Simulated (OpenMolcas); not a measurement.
# A workflow on C2H8O4V (V(OH)2(OMe)2)

We compute a series of 10 runs (ROHF/ANO-RCC-MB, CASSCF(3,7)/ANO-RCC-VDZP, CASPT2(3,7)/ANO-RCC-VDZP, PC-NEVPT2(3,7)/ANO-RCC-VDZP, MC-PDFT[tOreLYP](3,7)/ANO-RCC-VDZP, SC-NEVPT2(3,7)/ANO-RCC-VDZP) of C2H8O4V. 

Program for the calculation: OpenMolcas 26.06.

1 further run of the same task is left out (it didn't finish).

## Step 1: The structure to begin with

C2H8O4V: 15 atoms, total charge 0, spin state doublet. SMILES: `C[O][V]([OH])([OH])[O]C`. The shape comes from GFN2-xTB, which is rough for such elements, and wasn't checked as a minimum. This is one conformer, not always the lowest.

Bond lengths: V1–O2 1.792 Å, V1–O4 1.822 Å, V1–O6 1.594 Å, O6–C7 1.365 Å, V1–O11 1.594 Å, O11–C12 1.365 Å, O2–H3 0.966 Å, O4–H5 0.966 Å, C7–H8 1.099 Å, C7–H9 1.100 Å, C7–H10 1.099 Å, C12–H13 1.099 Å, C12–H14 1.099 Å, C12–H15 1.100 Å. Some angles: O2–V1–O4 86.6°, O2–V1–O6 105.4°, O2–V1–O11 105.3°, O4–V1–O6 104.9°, O4–V1–O11 104.8°, O6–V1–O11 138.0°, V1–O6–C7 175.8°, V1–O11–C12 175.4°, V1–O2–H3 111.7°, V1–O4–H5 115.1°.

## Step 2: A single-point energy at ROHF/ANO-RCC-MB (DKH2) (run 1)

File step1.input:

```
&gateway
xbas
V.ANO-RCC-MB
O.ANO-RCC-MB
H.ANO-RCC-MB
C.ANO-RCC-MB
End of Basis
zmat
V1
O2 1 1.79213
H3 2 0.96605 1 111.6814
O4 1 1.822357 2 86.55895 3 0.11027
H5 4 0.965894 1 115.09307 2 179.59761
O6 1 1.594033 2 105.38587 3 -104.43715
C7 6 1.365034 2 135.98505 3 -89.0594
H8 7 1.099061 6 109.50177 2 -26.4065
H9 7 1.09976 8 108.95593 6 121.57444
H10 7 1.099434 8 108.68491 9 118.65489
O11 1 1.593991 6 138.00531 8 111.41948
C12 11 1.364707 2 135.55308 3 89.43697
H13 12 1.099037 11 109.45098 2 20.32544
H14 12 1.099382 13 108.70067 11 119.8222
H15 12 1.099849 13 108.98547 14 118.61012
End of ZMAT
&seward
relativistic
R02E00
&scf
uhf
spin
2
prorbitals
1 1
&rasscf
fileorb
$Project.UnaOrb
spin
2
nactel
1 0 0
inactive
37
ras2
1
outorbitals
Canonical
orblisting
Few
```

Command:

```bash
$ export MOLCAS_MEM=1860
$ pymolcas step1.input > step1.log
```

Log:

```text
--- Start Module: gateway ---
[...]
--- Stop Module: gateway /rc=_RC_ALL_IS_WELL_ ---
[...]
      Basis functions           56
[...]
--- Start Module: scf ---
[...]
       Convergence after  18 Iterations
[...]
::    Total SCF energy                              -1327.9338920073
[...]
      Total spin, S                                     0.5048218598
[...]
--- Stop Module: scf /rc=_RC_ALL_IS_WELL_ ---
[...]
--- Start Module: rasscf ---
[...]
      Number of active orbitals                  1
[...]
      Spin quantum number                      0.5
[...]
      Active orbitals                            1
[...]
      Number of CSFs                             1
[...]
      Number of root(s) required                 1
[...]
      Convergence after  9 iterations
[...]
      printout of CI-coefficients larger than  0.05 for root  1
      energy=   -1327.932779
      conf/sym  1     Coeff  Weight
             1  u   1.00000 1.00000
      Natural orbitals and occupation numbers for root  1
      sym 1:   1.000000
      ************************************************************************************************************************
      *                                                    Final results                                                     *
[...]
::    RASSCF root number  1 Total energy:  -1327.93277903
[...]
      Total electronic charge=   75.000000
      Total            charge=   -0.000000
[...]
      Dipole Moment (debye):
      Origin of the operator (angstrom)=   -0.0167   -0.0003   -0.0175
                   X= -1.5217E+00               Y= -4.5276E-03               Z= -4.0077E+00           Total=  4.2869E+00
      Quadrupole Moment (debye*angstrom):
[...]
--- Stop Module: rasscf /rc=_RC_ALL_IS_WELL_ ---
[...]
```

Run time: 12 s. Hardware: 1 thread of AMD EPYC 9R45 (Zen 5), shared host; peak memory 0.41 GiB.

## Step 3: The vertical excitations at CASSCF(3,7)/ANO-RCC-VDZP (DKH2, RICD fitting, 5 states averaged) (run 2)

File step2.inp:

```
&GATEWAY
  XBAS
  V.ANO-RCC-MB
  O.ANO-RCC-MB
  H.ANO-RCC-MB
  C.ANO-RCC-MB
  End of Basis
  ZMAT
  V1
  O2 1 1.79213
  H3 2 0.96605 1 111.6814
  O4 1 1.822357 2 86.55895 3 0.11027
  H5 4 0.965894 1 115.09307 2 179.59761
  O6 1 1.594033 2 105.38587 3 -104.43715
  C7 6 1.365034 2 135.98505 3 -89.0594
  H8 7 1.099061 6 109.50177 2 -26.4065
  H9 7 1.09976 8 108.95593 6 121.57444
  H10 7 1.099434 8 108.68491 9 118.65489
  O11 1 1.593991 6 138.00531 8 111.41948
  C12 11 1.364707 2 135.55308 3 89.43697
  H13 12 1.099037 11 109.45098 2 20.32544
  H14 12 1.099382 13 108.70067 11 119.8222
  H15 12 1.099849 13 108.98547 14 118.61012
  End of ZMAT

&SEWARD
  Relativistic = R02E00

&RASSCF
  FileOrb = $CurrDir/step1.RasOrb
  Alter = 1
  1 30 37
  Spin = 2
  Nactel = 3 0 0
  Inactive = 36
  Ras2 = 7
  CIRoot = 5 5 1
  OrbListing = Nothing
>>> COPY $Project.RunFile RUNFIL1
>>> COPY $Project.RasOrb INPORB

&GATEWAY
  XBAS
  V.ANO-RCC-VDZP
  O.ANO-RCC-VDZP
  H.ANO-RCC-VDZP
  C.ANO-RCC-VDZP
  End of Basis
  ZMAT
  V1
  O2 1 1.79213
  H3 2 0.96605 1 111.6814
  O4 1 1.822357 2 86.55895 3 0.11027
  H5 4 0.965894 1 115.09307 2 179.59761
  O6 1 1.594033 2 105.38587 3 -104.43715
  C7 6 1.365034 2 135.98505 3 -89.0594
  H8 7 1.099061 6 109.50177 2 -26.4065
  H9 7 1.09976 8 108.95593 6 121.57444
  H10 7 1.099434 8 108.68491 9 118.65489
  O11 1 1.593991 6 138.00531 8 111.41948
  C12 11 1.364707 2 135.55308 3 89.43697
  H13 12 1.099037 11 109.45098 2 20.32544
  H14 12 1.099382 13 108.70067 11 119.8222
  H15 12 1.099849 13 108.98547 14 118.61012
  End of ZMAT
  RICD

&SEWARD
  Relativistic = R02E00
>>> COPY $Project.RunFile RUNFIL2

&EXPBAS

&RASSCF
  FileOrb = $Project.ExpOrb
  Spin = 2
  Nactel = 3 0 0
  Inactive = 36
  Ras2 = 7
  CIRoot = 5 5 1
  OrbListing = Few
```

Command:

```bash
$ export MOLCAS_MEM=1860
$ pymolcas step2.inp > step2.log
```

Log:

```text
--- Start Module: gateway ---
[...]
--- Stop Module: gateway /rc=_RC_ALL_IS_WELL_ ---
[...]
      Basis functions           56
[...]
      Number of active orbitals                  7
[...]
      Spin quantum number                      0.5
[...]
      Active orbitals                            7
[...]
      Number of CSFs                           112
[...]
      Number of root(s) required                 5
[...]
      Convergence after 49 iterations
[...]
      printout of CI-coefficients larger than  0.05 for root  1
      energy=   -1327.940718
      conf/sym  1111111     Coeff  Weight
             1  2u00000  -0.94504 0.89309
             3  20u0000  -0.27261 0.07431
             9  200u000  -0.12888 0.01661
            15  uu0d000   0.05066 0.00257
            19  0u02000  -0.08273 0.00684
            21  2000u00   0.05064 0.00256
[...]
      Natural orbitals and occupation numbers for root  1
      sym 1:   1.979943   0.999615   0.000450   0.019574   0.000056   0.000254   0.000109
      Natural orbitals and occupation numbers for root  2
      sym 1:   1.986577   0.001509   0.000124   1.000821   0.000621   0.010082   0.000264
      Natural orbitals and occupation numbers for root  3
      sym 1:   1.972235   0.001395   0.000230   0.026734   0.998929   0.000149   0.000328
[...]
::    RASSCF root number  1 Total energy:  -1327.94071778
::    RASSCF root number  2 Total energy:  -1327.87434082
[...]
      Basis functions          158
[...]
      Convergence after 35 iterations
[...]
      Natural orbitals and occupation numbers for root  2
      sym 1:   1.982703   0.000318   0.000065   1.000140   0.000701   0.000202   0.015871
      Natural orbitals and occupation numbers for root  3
      sym 1:   1.979984   0.000121   0.000097   0.000736   0.999647   0.000305   0.019110
      Natural orbitals and occupation numbers for root  4
      sym 1:   1.981293   0.000891   0.000275   1.000094   0.000323   0.000053   0.017071
      Natural orbitals and occupation numbers for root  5
      sym 1:   1.977027   0.000473   0.999299   0.000896   0.000374   0.000202   0.021731
      ************************************************************************************************************************
      *                                                    Final results                                                     *
[...]
::    RASSCF root number  2 Total energy:  -1328.35517420
::    RASSCF root number  3 Total energy:  -1328.32620848
::    RASSCF root number  4 Total energy:  -1328.32375596
::    RASSCF root number  5 Total energy:  -1328.28902907
[...]
      Total electronic charge=   75.000000
      Total            charge=   -0.000000
[...]
```

It took 61 s on 1 thread of AMD EPYC 9R45 (Zen 5), shared host; peak memory 0.41 GiB.

The roots found:

```tsv
excited state	energy (eV)
1	1.294
2	2.082
3	2.149
4	3.094
```

Runs 3 to 8 aren't shown in full; the table further down has their settings and results.

## Step 4: A single-point energy at CASPT2(3,7)/ANO-RCC-VDZP (DKH2, RICD fitting, ipea shift 0.25 Eh, pt2 variant SS) (run 9)

File step9.input:

```
&GATEWAY
  XBAS
  V.ANO-RCC-VDZP
  O.ANO-RCC-VDZP
  H.ANO-RCC-VDZP
  C.ANO-RCC-VDZP
  End of Basis
  ZMAT
  V1
  O2 1 1.79213
  H3 2 0.96605 1 111.6814
  O4 1 1.822357 2 86.55895 3 0.11027
  H5 4 0.965894 1 115.09307 2 179.59761
  O6 1 1.594033 2 105.38587 3 -104.43715
  C7 6 1.365034 2 135.98505 3 -89.0594
  H8 7 1.099061 6 109.50177 2 -26.4065
  H9 7 1.09976 8 108.95593 6 121.57444
  H10 7 1.099434 8 108.68491 9 118.65489
  O11 1 1.593991 6 138.00531 8 111.41948
  C12 11 1.364707 2 135.55308 3 89.43697
  H13 12 1.099037 11 109.45098 2 20.32544
  H14 12 1.099382 13 108.70067 11 119.8222
  H15 12 1.099849 13 108.98547 14 118.61012
  End of ZMAT
  RICD

&SEWARD
  Relativistic
  R02E00

&RASSCF
  FileOrb
  $CurrDir/step2.RasOrb
  Spin
  2
  Nactel
  3 0 0
  Inactive
  36
  Ras2
  7
  OrbListing
  Few

&CASPT2
  Imaginary
  0.3
```

Command:

```bash
$ export MOLCAS_MEM=1860
$ pymolcas step9.input > step9.log
```

Log:

```text
--- Start Module: gateway ---
[...]
--- Stop Module: gateway /rc=_RC_ALL_IS_WELL_ ---
[...]
      Basis functions          158
[...]
--- Start Module: rasscf ---
[...]
      Number of active orbitals                  7
[...]
      Spin quantum number                      0.5
[...]
      Active orbitals                            7
[...]
      Number of CSFs                           112
[...]
      Number of root(s) required                 1
[...]
      Convergence after 71 iterations
[...]
      printout of CI-coefficients larger than  0.05 for root  1
      energy=   -1328.414396
      conf/sym  1111111     Coeff  Weight
             1  2u00000  -0.99272 0.98550
            19  0u02000  -0.09931 0.00986
      Natural orbitals and occupation numbers for root  1
      sym 1:   1.973498   0.997993   0.001705   0.021179   0.002303   0.000873   0.002449
      ************************************************************************************************************************
      *                                                    Final results                                                     *
[...]
::    RASSCF root number  1 Total energy:  -1328.41439604
[...]
      Total electronic charge=   75.000000
      Total            charge=   -0.000000
[...]
      Dipole Moment (debye):
      Origin of the operator (angstrom)=   -0.0167   -0.0003   -0.0175
                   X= -1.9601E+00               Y=  3.0449E-01               Z= -4.5156E+00           Total=  4.9321E+00
      Quadrupole Moment (debye*angstrom):
[...]
--- Stop Module: rasscf /rc=_RC_ALL_IS_WELL_ ---
[...]
--- Start Module: caspt2 ---
[...]
      E2 (Variational):          -1.4738616644
      Total energy:           -1329.8882577045
[...]
      Reference weight:           0.69978
[...]
::    CASPT2 Root  1     Total energy:  -1329.88825770
[...]
--- Stop Module: caspt2 /rc=_RC_ALL_IS_WELL_ ---
[...]
```

Run time: 86 s. Hardware: 1 thread of AMD EPYC 9R45 (Zen 5), shared host; peak memory 0.27 GiB.

## Step 5: A single-point energy at SC-NEVPT2(3,7)/ANO-RCC-VDZP (DKH2, RICD fitting, pt2 variant SC-NEVPT2) (run 10)

File step10.inp:

```
>>> EXPORT MOLCAS_PRINT=2
&gateway
xbas
V.ANO-RCC-VDZP
O.ANO-RCC-VDZP
H.ANO-RCC-VDZP
C.ANO-RCC-VDZP
End of Basis
zmat
V1
O2 1 1.79213
H3 2 0.96605 1 111.6814
O4 1 1.822357 2 86.55895 3 0.11027
H5 4 0.965894 1 115.09307 2 179.59761
O6 1 1.594033 2 105.38587 3 -104.43715
C7 6 1.365034 2 135.98505 3 -89.0594
H8 7 1.099061 6 109.50177 2 -26.4065
H9 7 1.09976 8 108.95593 6 121.57444
H10 7 1.099434 8 108.68491 9 118.65489
O11 1 1.593991 6 138.00531 8 111.41948
C12 11 1.364707 2 135.55308 3 89.43697
H13 12 1.099037 11 109.45098 2 20.32544
H14 12 1.099382 13 108.70067 11 119.8222
H15 12 1.099849 13 108.98547 14 118.61012
End of ZMAT
ricd
&seward
relativistic=R02E00
&rasscf
fileorb=$CurrDir/step2.RasOrb
spin=2
nactel=3 0 0
inactive=36
ras2=7
orblisting=Few
&caspt2
sc-nevpt2
```

Command:

```bash
$ export MOLCAS_MEM=1860
$ pymolcas step10.inp > step10.log
```

Log:

```text
--- Start Module: gateway ---
[...]
--- Stop Module: gateway /rc=_RC_ALL_IS_WELL_ ---
[...]
      Basis functions          158
[...]
--- Start Module: rasscf ---
[...]
      Number of active orbitals                  7
[...]
      Spin quantum number                      0.5
[...]
      Active orbitals                            7
[...]
      Number of CSFs                           112
[...]
      Number of root(s) required                 1
[...]
      Convergence after 71 iterations
[...]
      printout of CI-coefficients larger than  0.05 for root  1
      energy=   -1328.414396
      conf/sym  1111111     Coeff  Weight
             1  2u00000  -0.99272 0.98550
            19  0u02000  -0.09931 0.00986
      Natural orbitals and occupation numbers for root  1
      sym 1:   1.973498   0.997993   0.001705   0.021179   0.002303   0.000873   0.002449
      ************************************************************************************************************************
      *                                                    Final results                                                     *
[...]
::    RASSCF root number  1 Total energy:  -1328.41439604
[...]
      Total electronic charge=   75.000000
      Total            charge=   -0.000000
[...]
      Dipole Moment (debye):
      Origin of the operator (angstrom)=   -0.0167   -0.0003   -0.0175
                   X= -1.9601E+00               Y=  3.0449E-01               Z= -4.5156E+00           Total=  4.9321E+00
      Quadrupole Moment (debye*angstrom):
[...]
--- Stop Module: rasscf /rc=_RC_ALL_IS_WELL_ ---
[...]
--- Start Module: caspt2 ---
[...]
      E2 (Variational):          -1.4546242753
[...]
      E2 (Variational):          -1.4483703065
      Total energy:           -1329.8627663466
[...]
      Reference weight:           0.70504
[...]
::    SC-NEVPT2 Root  1     Total energy:  -1329.86276635
[...]
--- Stop Module: caspt2 /rc=_RC_ALL_IS_WELL_ ---
[...]
```

It took 76 s on 1 thread of AMD EPYC 9R45 (Zen 5), shared host; peak memory 0.27 GiB.

## Step 6: Overview of the runs

```tsv
run	level	integral approximation	task	partner	energy (Eh)	dipole moment (D) of the reference	wall time
1	ROHF/ANO-RCC-MB (DKH2)	none	energy	base	-1327.932779	4.29	12 s
2	CASSCF(3,7)/ANO-RCC-VDZP (DKH2, RICD fitting, 5 states averaged)	RICD	excited	base	-1328.402725	4.68	61 s
3	CASSCF(3,7)/ANO-RCC-VDZP (DKH2, RICD fitting, multiplet size 2, 5 states averaged)	RICD	magnetism	base	-1328.402725	–	21 s
4	CASPT2(3,7)/ANO-RCC-VDZP (DKH2, RICD fitting, ipea shift 0.25 Eh, multiplet size 2, pt2 variant XMS, 5 states averaged)	RICD	magnetism	base	-1329.910270	–	79 s
5	PC-NEVPT2(3,7)/ANO-RCC-VDZP (DKH2, RICD fitting, pt2 variant QD-PC-NEVPT2, 5 states averaged)	RICD	excited	base	-1329.875324	4.68	44 s
6	MC-PDFT[tOreLYP](3,7)/ANO-RCC-VDZP (DKH2, RICD fitting, 5 states averaged)	RICD	excited	base	-1331.549171	4.68	40 s
7	CASPT2(3,7)/ANO-RCC-VDZP (DKH2, RICD fitting, ipea shift 0.25 Eh, pt2 variant SS)	RICD	energy	other spin	-1329.647127	9.23	87 s
8	SC-NEVPT2(3,7)/ANO-RCC-VDZP (DKH2, RICD fitting, pt2 variant SC-NEVPT2)	RICD	energy	other spin	-1329.623917	9.23	81 s
9	CASPT2(3,7)/ANO-RCC-VDZP (DKH2, RICD fitting, ipea shift 0.25 Eh, pt2 variant SS)	RICD	energy	base	-1329.888258	4.93	86 s
10	SC-NEVPT2(3,7)/ANO-RCC-VDZP (DKH2, RICD fitting, pt2 variant SC-NEVPT2)	RICD	energy	base	-1329.862766	4.93	76 s
```

## Step 7: Summary of results

```
                                                           quantity           value
                  run 10, SC-NEVPT2(3,7)/ANO-RCC-VDZP: total energy  -1329.86277 Eh
run 10, SC-NEVPT2(3,7)/ANO-RCC-VDZP: dipole moment (CASSCF density)          4.93 D
```

What this shows: In run 1 the basis is minimal, so the values are rough. All runs together took 9.8 min, the longest 87 s.
